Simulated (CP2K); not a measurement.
**singlet C2H3Ge−: levels of theory compared**

Wanted: a comparison of 4 runs (BLYP-D3(BJ)/DZVP-MOLOPT-SR-GTH, PBE/DZVP-MOLOPT-SR-GTH, PBE/TZV2P-MOLOPT-PBE-GTH, revPBE-D3(BJ)/TZV2P-MOLOPT-PBE-GTH) of singlet C2H3Ge−. 

The results are computed with CP2K 2026.2.

**1. The system as given**

C2H3Ge− has 6 atoms, charge -1, and is taken as a singlet. SMILES of the parent species: `[C]#[C][GeH3]`. Geometry: relaxed at PBE0-D4/def2-TZVP. That shape belongs to the parent species and isn't relaxed for this state.

Bond lengths: C1–C2 1.211 Å, C2–Ge3 1.905 Å, Ge3–H4 1.532 Å, Ge3–H5 1.532 Å, Ge3–H6 1.532 Å. Angles: C1–C2–Ge3 180.0°, C2–Ge3–H4 108.1°, C2–Ge3–H5 108.1°, C2–Ge3–H6 108.1°, H4–Ge3–H5 110.8°, H4–Ge3–H6 110.8°, H5–Ge3–H6 110.8°.

**2. A single-point energy at BLYP-D3(BJ)/DZVP-MOLOPT-SR-GTH (core potential) (run 1)**

Contents of molecule.xyz:

```xyz
6

C      1.063000    -1.993700     1.127200
C      0.554800    -1.039400     0.581600
Ge    -0.244200     0.461100    -0.277700
H     -1.482100    -0.028100    -1.035900
H      0.783700     1.059700    -1.242900
H     -0.633000     1.476400     0.801400
```

Contents of run.inp:

```
&GLOBAL
    PROJECT run
    RUN_TYPE ENERGY
    PRINT_LEVEL MEDIUM
&END
&FORCE_EVAL
    METHOD Quickstep
    &DFT
        BASIS_SET_FILE_NAME BASIS_MOLOPT
        POTENTIAL_FILE_NAME GTH_POTENTIALS
        CHARGE -1
        &QS
            METHOD GPW
            EPS_DEFAULT 1.0E-10
        &END
        &MGRID
            CUTOFF 400
            REL_CUTOFF 50
            NGRIDS 4
        &END
        # no periodic images
        &POISSON
            PERIODIC NONE
            POISSON_SOLVER WAVELET
        &END
        &SCF
            SCF_GUESS ATOMIC
            EPS_SCF 1.0E-06
            MAX_SCF 150
            ADDED_MOS 5
            &DIAGONALIZATION
                ALGORITHM STANDARD
            &END
            &MIXING
                METHOD PULAY_MIXING
                ALPHA 0.3
                NBUFFER 8
            &END
        &END
        # functional
        &XC
            &XC_FUNCTIONAL BLYP
            &END
            &VDW_POTENTIAL
                POTENTIAL_TYPE PAIR_POTENTIAL
                &PAIR_POTENTIAL
                    TYPE DFTD3(BJ)
                    PARAMETER_FILE_NAME dftd3.dat
                    REFERENCE_FUNCTIONAL BLYP
                    R_CUTOFF 15
                &END
            &END
        &END
        &PRINT
            &MOMENTS
                PERIODIC F
                REFERENCE COM
                MAX_MOMENT 1
            &END
            &MO ON
                ENERGIES T
                OCCUPATION_NUMBERS T
                NDIGITS 6
                &EACH
                    QS_SCF 0
                &END
                ADD_LAST NUMERIC
            &END
            &HIRSHFELD OFF
            &END
        &END
    &END
    &SUBSYS
        &CELL
            ABC 13.5 13.5 13.5
            PERIODIC NONE
        &END
        &TOPOLOGY
            COORD_FILE_NAME molecule.xyz
            COORD_FILE_FORMAT XYZ
            &CENTER_COORDINATES
            &END
        &END
        &KIND C
            BASIS_SET DZVP-MOLOPT-SR-GTH-q4
            POTENTIAL GTH-BLYP-q4
        &END
        &KIND Ge
            BASIS_SET DZVP-MOLOPT-SR-GTH-q4
            POTENTIAL GTH-BLYP-q4
        &END
        &KIND H
            BASIS_SET DZVP-MOLOPT-SR-GTH-q1
            POTENTIAL GTH-BLYP-q1
        &END
    &END
&END
```

On the command line:

```console
$ OMP_NUM_THREADS=1 cp2k.psmp run.inp > run.out
```

Output:

```text
CP2K| version string:                                       CP2K version 2026.2
[...]
 GLOBAL| Method name                                                        CP2K
[...]
 GLOBAL| Run type                                                         ENERGY
[...]
 DFT| Spin restricted Kohn-Sham (RKS) calculation                            RKS
 DFT| Multiplicity                                                             1
[...]
 DFT| Charge                                                                  -1
[...]
 FUNCTIONAL| BECKE88:
 FUNCTIONAL| LYP:
[...]
 QS| Method:                                                                 GPW
[...]
 QS| Density cutoff [a.u.]:                                                200.0
[...]
 QS| Relative density cutoff [a.u.]:                                        25.0
[...]
                             - Atoms:                                          6
[...]
                             - Spherical basis functions:                     54
[...]
 Number of electrons:                                                         16
[...]
     1 NoMix/Diag. 0.30E+00    4.7     1.03741151       -16.3467623050 -1.63E+01
[...]
    16 Pulay/Diag. 0.30E+00    4.3     0.00000079       -16.8431520643  6.35E-06
  *** SCF run converged in    16 steps ***
[...]
  Overlap energy of the core charge distribution:               0.00001398624011
  Self energy of the core charge distribution:                -39.29176419279037
  Core Hamiltonian energy:                                     11.91828026453970
  Hartree energy:                                              16.33489588258525
  Exchange-correlation energy:                                 -5.79590007267428
  Dispersion energy:                                           -0.00867793216224
  Total energy:                                               -16.84315206426184
[...]
                     Mulliken Population Analysis
 #  Atom  Element  Kind  Atomic population                           Net charge
       1     C        1          4.260347                             -0.260347
       2     C        1          4.460680                             -0.460680
       3     Ge       2          4.355986                             -0.355986
       4     H        3          0.974323                              0.025677
       5     H        3          0.974324                              0.025676
       6     H        3          0.974339                              0.025661
 # Total charge                             16.000000                 -1.000000
[...]
  Dipole moment [Debye]
    X= -0.3508060E+01 Y=  0.6587778E+01 Z= -0.3770454E+01  Total=      8.3619151
 ENERGY| Total FORCE_EVAL ( QS ) energy [hartree]            -16.843152064261844
[...]
```

Run time: 74 s. Hardware: 1 thread of Arm Neoverse V2, shared host; peak memory 3.5 GiB.

**3. A single-point energy at PBE/DZVP-MOLOPT-SR-GTH (core potential) (run 2)**

Contents of mol.inp:

```
&FORCE_EVAL
  METHOD QS
  &DFT
    BASIS_SET_FILE_NAME BASIS_MOLOPT
    POTENTIAL_FILE_NAME GTH_POTENTIALS
    CHARGE -1
    ! Quickstep
    &QS
      METHOD GPW
      EPS_DEFAULT 1.0E-10
    &END QS
    ! plane-wave cutoff in Ry
    &MGRID
      CUTOFF 400
      REL_CUTOFF 50
      NGRIDS 4
    &END MGRID
    ! no periodic images
    &POISSON
      PERIODIC NONE
      POISSON_SOLVER WAVELET
    &END POISSON
    ! self-consistent field
    &SCF
      SCF_GUESS ATOMIC
      EPS_SCF 1.0E-06
      MAX_SCF 100
      ADDED_MOS 5
      &DIAGONALIZATION
        ALGORITHM STANDARD
      &END DIAGONALIZATION
      &MIXING
        METHOD BROYDEN_MIXING
        ALPHA 0.3
        NBUFFER 8
      &END MIXING
    &END SCF
    ! exchange and correlation
    &XC
      &XC_FUNCTIONAL PBE
      &END XC_FUNCTIONAL
    &END XC
    &PRINT
      &MOMENTS
        PERIODIC F
        REFERENCE COM
        MAX_MOMENT 1
      &END MOMENTS
      &MO ON
        ENERGIES T
        OCCUPATION_NUMBERS T
        NDIGITS 6
        &EACH
          QS_SCF 0
        &END EACH
        ADD_LAST NUMERIC
      &END MO
      &HIRSHFELD OFF
      &END HIRSHFELD
    &END PRINT
  &END DFT
  ! structure
  &SUBSYS
    &CELL
      ABC 13.5 13.5 13.5
      PERIODIC NONE
    &END CELL
    &COORD
      C      1.063000    -1.993700     1.127200
      C      0.554800    -1.039400     0.581600
      Ge    -0.244200     0.461100    -0.277700
      H     -1.482100    -0.028100    -1.035900
      H      0.783700     1.059700    -1.242900
      H     -0.633000     1.476400     0.801400
    &END COORD
    &TOPOLOGY
      &CENTER_COORDINATES
      &END CENTER_COORDINATES
    &END TOPOLOGY
    &KIND C
      BASIS_SET DZVP-MOLOPT-SR-GTH-q4
      POTENTIAL GTH-PBE-q4
    &END KIND
    &KIND Ge
      BASIS_SET DZVP-MOLOPT-SR-GTH-q4
      POTENTIAL GTH-PBE-q4
    &END KIND
    &KIND H
      BASIS_SET DZVP-MOLOPT-SR-GTH-q1
      POTENTIAL GTH-PBE-q1
    &END KIND
  &END SUBSYS
&END FORCE_EVAL

&GLOBAL
  PROJECT mol
  RUN_TYPE ENERGY
  PRINT_LEVEL MEDIUM
&END GLOBAL
```

On the command line:

```console
$ OMP_NUM_THREADS=1 cp2k.psmp -i mol.inp -o mol.out
```

Output:

```text
CP2K| version string:                                       CP2K version 2026.2
[...]
 GLOBAL| Method name                                                        CP2K
[...]
 GLOBAL| Run type                                                         ENERGY
[...]
 DFT| Spin restricted Kohn-Sham (RKS) calculation                            RKS
 DFT| Multiplicity                                                             1
[...]
 DFT| Charge                                                                  -1
[...]
 FUNCTIONAL| PBE:
 QS| Method:                                                                 GPW
[...]
 QS| Density cutoff [a.u.]:                                                200.0
[...]
 QS| Relative density cutoff [a.u.]:                                        25.0
[...]
                             - Atoms:                                          6
[...]
                             - Spherical basis functions:                     54
[...]
 Number of electrons:                                                         16
[...]
     1 NoMix/Diag. 0.30E+00    5.0     1.02913612       -16.4041342858 -1.64E+01
[...]
    21 Broy./Diag. 0.30E+00    5.2     0.00000054       -16.8886751701  2.78E-06
  *** SCF run converged in    21 steps ***
[...]
  Overlap energy of the core charge distribution:               0.00001432984802
  Self energy of the core charge distribution:                -39.25980193084609
  Core Hamiltonian energy:                                     11.83522096882918
  Hartree energy:                                              16.37975026774382
  Exchange-correlation energy:                                 -5.84385880570352
  Total energy:                                               -16.88867517012860
[...]
                     Mulliken Population Analysis
 #  Atom  Element  Kind  Atomic population                           Net charge
       1     C        1          4.263334                             -0.263334
       2     C        1          4.453020                             -0.453020
       3     Ge       2          4.431784                             -0.431784
       4     H        3          0.950616                              0.049384
       5     H        3          0.950618                              0.049382
       6     H        3          0.950627                              0.049373
 # Total charge                             16.000000                 -1.000000
[...]
  Dipole moment [Debye]
    X= -0.3521684E+01 Y=  0.6613335E+01 Z= -0.3785118E+01  Total=      8.3943779
 ENERGY| Total FORCE_EVAL ( QS ) energy [hartree]            -16.888675170128600
[...]
```

Run time: 1.8 min. Hardware: 1 thread of Arm Neoverse V2, shared host; peak memory 3.7 GiB.

Run 3 isn't shown in full; the table further down has it.

**4. A single-point energy at revPBE-D3(BJ)/TZV2P-MOLOPT-PBE-GTH (core potential) (run 4)**

Contents of calc.inp:

```
&GLOBAL
  PROJECT_NAME calc
  RUN_TYPE ENERGY
  PRINT_LEVEL MEDIUM
&END GLOBAL

&FORCE_EVAL
  METHOD Quickstep
  &DFT
    BASIS_SET_FILE_NAME BASIS_MOLOPT_UZH
    POTENTIAL_FILE_NAME POTENTIAL_UZH
    CHARGE -1
    &QS
      METHOD GPW
      EPS_DEFAULT 1.0E-10
    &END QS
    ! plane-wave cutoff in Ry
    &MGRID
      CUTOFF 400
      REL_CUTOFF 50
      NGRIDS 4
    &END MGRID
    &POISSON
      PERIODIC NONE
      POISSON_SOLVER WAVELET
    &END POISSON
    ! self-consistent field
    &SCF
      SCF_GUESS ATOMIC
      EPS_SCF 1.0E-06
      MAX_SCF 150
      ADDED_MOS 5
      &DIAGONALIZATION
        ALGORITHM STANDARD
      &END DIAGONALIZATION
      &MIXING
        METHOD BROYDEN_MIXING
        ALPHA 0.3
        NBUFFER 8
      &END MIXING
    &END SCF
    ! functional
    &XC
      &XC_FUNCTIONAL
        &PBE
          PARAMETRIZATION REVPBE
        &END PBE
      &END XC_FUNCTIONAL
      &VDW_POTENTIAL
        POTENTIAL_TYPE PAIR_POTENTIAL
        &PAIR_POTENTIAL
          TYPE DFTD3(BJ)
          PARAMETER_FILE_NAME dftd3.dat
          REFERENCE_FUNCTIONAL revPBE
          R_CUTOFF 15
        &END PAIR_POTENTIAL
      &END VDW_POTENTIAL
    &END XC
    ! extra output
    &PRINT
      &MOMENTS
        PERIODIC F
        REFERENCE COM
        MAX_MOMENT 1
      &END MOMENTS
      &MO ON
        ENERGIES T
        OCCUPATION_NUMBERS T
        NDIGITS 6
        &EACH
          QS_SCF 0
        &END EACH
        ADD_LAST NUMERIC
      &END MO
      &HIRSHFELD OFF
      &END HIRSHFELD
    &END PRINT
  &END DFT
  ! structure
  &SUBSYS
    ! box in angstrom
    &CELL
      ABC 13.5 13.5 13.5
      PERIODIC NONE
    &END CELL
    &COORD
      C      1.063000    -1.993700     1.127200
      C      0.554800    -1.039400     0.581600
      Ge    -0.244200     0.461100    -0.277700
      H     -1.482100    -0.028100    -1.035900
      H      0.783700     1.059700    -1.242900
      H     -0.633000     1.476400     0.801400
    &END COORD
    &TOPOLOGY
      &CENTER_COORDINATES
      &END CENTER_COORDINATES
    &END TOPOLOGY
    &KIND C
      BASIS_SET TZV2P-MOLOPT-PBE-GTH-q4
      POTENTIAL GTH-PBE-q4
    &END KIND
    &KIND Ge
      BASIS_SET TZV2P-MOLOPT-PBE-GTH-q4
      POTENTIAL GTH-PBE-q4
    &END KIND
    &KIND H
      BASIS_SET TZV2P-MOLOPT-PBE-GTH-q1
      POTENTIAL GTH-PBE-q1
    &END KIND
  &END SUBSYS
&END FORCE_EVAL
```

On the command line:

```console
$ OMP_NUM_THREADS=1 cp2k.psmp calc.inp > calc.out
```

Output:

```text
CP2K| version string:                                       CP2K version 2026.2
[...]
 GLOBAL| Method name                                                        CP2K
[...]
 GLOBAL| Run type                                                         ENERGY
[...]
 DFT| Spin restricted Kohn-Sham (RKS) calculation                            RKS
 DFT| Multiplicity                                                             1
[...]
 DFT| Charge                                                                  -1
[...]
 FUNCTIONAL| PBE:
[...]
 QS| Method:                                                                 GPW
[...]
 QS| Density cutoff [a.u.]:                                                200.0
[...]
 QS| Relative density cutoff [a.u.]:                                        25.0
[...]
                             - Atoms:                                          6
[...]
                             - Spherical basis functions:                    129
[...]
 Number of electrons:                                                         16
[...]
     1 NoMix/Diag. 0.30E+00    5.1     1.34292205       -16.7735867684 -1.68E+01
[...]
    24 Broy./Diag. 0.30E+00    5.4     0.00000092       -16.9824130199 -6.12E-07
  *** SCF run converged in    24 steps ***
[...]
  Overlap energy of the core charge distribution:               0.00001446239127
  Self energy of the core charge distribution:                -39.23385217680847
  Core Hamiltonian energy:                                     11.62651466622760
  Hartree energy:                                              16.43270734801907
  Exchange-correlation energy:                                 -5.79836573865610
  Dispersion energy:                                           -0.00943158103230
  Total energy:                                               -16.98241301985893
[...]
                     Mulliken Population Analysis
 #  Atom  Element  Kind  Atomic population                           Net charge
       1     C        1          4.335070                             -0.335070
       2     C        1          4.454738                             -0.454738
       3     Ge       2          3.970948                              0.029052
       4     H        3          1.079749                             -0.079749
       5     H        3          1.079744                             -0.079744
       6     H        3          1.079751                             -0.079751
 # Total charge                             16.000000                 -1.000000
[...]
  Dipole moment [Debye]
    X= -0.3917768E+01 Y=  0.7357112E+01 Z= -0.4210805E+01  Total=      9.3384622
 ENERGY| Total FORCE_EVAL ( QS ) energy [hartree]            -16.982413019858932
[...]
```

Run time: 2.1 min. Hardware: 1 thread of Arm Neoverse V2, shared host; peak memory 3.7 GiB.

**5. Overview of the runs**

```
run                                                level  core potential  iteration cap  energy (Eh)  HOMO energy (eV)  LUMO energy (eV)  HOMO–LUMO gap (eV)  wall time
  1      BLYP-D3(BJ)/DZVP-MOLOPT-SR-GTH (core potential)        GTH-BLYP            150   -16.843152              1.87              6.50                4.63       74 s
  2              PBE/DZVP-MOLOPT-SR-GTH (core potential)         GTH-PBE            100   -16.888675              1.68              6.30                4.62    1.8 min
  3            PBE/TZV2P-MOLOPT-PBE-GTH (core potential)         GTH-PBE            100   -16.937454              0.43              4.18                3.75       92 s
  4  revPBE-D3(BJ)/TZV2P-MOLOPT-PBE-GTH (core potential)         GTH-PBE            150   -16.982413              0.48              4.26                3.78    2.1 min
```

**6. Results**

```
                                                    quantity          value
                                         run 4: total energy   -16.98241 Eh
                                          run 4: HOMO energy        0.48 eV
                                          run 4: LUMO energy        4.26 eV
run 4: HOMO–LUMO gap (to an unbound level, set by the basis)        3.78 eV
                                    run 4: dispersion energy  -24.76 kJ/mol
```

The HOMO–LUMO gap runs from 3.75 eV (PBE/TZV2P-MOLOPT-PBE-GTH) to 4.63 eV (BLYP-D3(BJ)/DZVP-MOLOPT-SR-GTH). The two ends differ in method and basis. The empty levels of an anion lie above zero and hang on the basis. Totals of different functionals can't be ranked against each other. In runs 1, 2, 3, 4 the HOMO lies above zero, so the outermost electron may be held by the basis alone. All runs together took 6.7 min, the longest 2.1 min.
